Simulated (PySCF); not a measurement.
# CHgO3 (Hg(CO3)): the cost of one run

Computed with PySCF 2.14.0. Level: PBE0, Hg def2-SVP with ECP60, O def2-SVP, C def2-SVP; scalar-relativistic core potentials, no spin–orbit coupling.

1 further run of the same task is left out (for a known fault of the program).

**1. The system as given**

5 atoms, charge 0, spin multiplicity 1.

Angles: O2–Hg1–O3 64.6°, O2–Hg1–C4 32.3°, O3–Hg1–C4 32.3°, Hg1–O2–C4 89.4°, Hg1–O3–C4 89.4°, Hg1–C4–O2 58.3°, Hg1–C4–O3 58.3°, Hg1–C4–O5 180.0°, O2–C4–O3 116.6°, O2–C4–O5 121.7°, O3–C4–O5 121.7°.

As a file:

```
Hg    0.0000    0.0000    0.0000
O     1.1000    0.0000    1.7417
O    -1.1000    0.0000    1.7417
C     0.0000    0.0000    2.4217
O     0.0000    0.0000    3.6717
```

Formal oxidation states: Hg +2.

**2. SCF at the start, singlet**

Input file run.py (the lines that set the calculation):

```python
mol = gto.M(atom='''
Hg     0.00000     0.00000     0.00000
O      1.10000     0.00000     1.74170
O     -1.10000     0.00000     1.74170
C      0.00000     0.00000     2.42170
O      0.00000     0.00000     3.67170''',
    basis={'Hg': 'def2-SVP', 'O': 'def2-SVP', 'C': 'def2-SVP'},
    ecp={'Hg': 'def2-SVP'},
    charge=0, spin=0)
mf = dft.RKS(mol, xc='PBE0')
mf.grids.atom_grid = (50, 194)
mf = mf.density_fit()  # fitting sets: Hg def2-universal-JKFIT, O def2-universal-JKFIT, C def2-universal-JKFIT
mf.conv_tol = 1e-08; mf.max_cycle = 55
mf.kernel(dm0)  # dm0: free metal ions and neutral atoms
```

Run with:

```sh
> OMP_NUM_THREADS=2 python run.py
```

What time and memory should one allow on 2 threads of Arm Neoverse V2, shared host?

About 1.9 s, with a peak of 0.37 GiB.
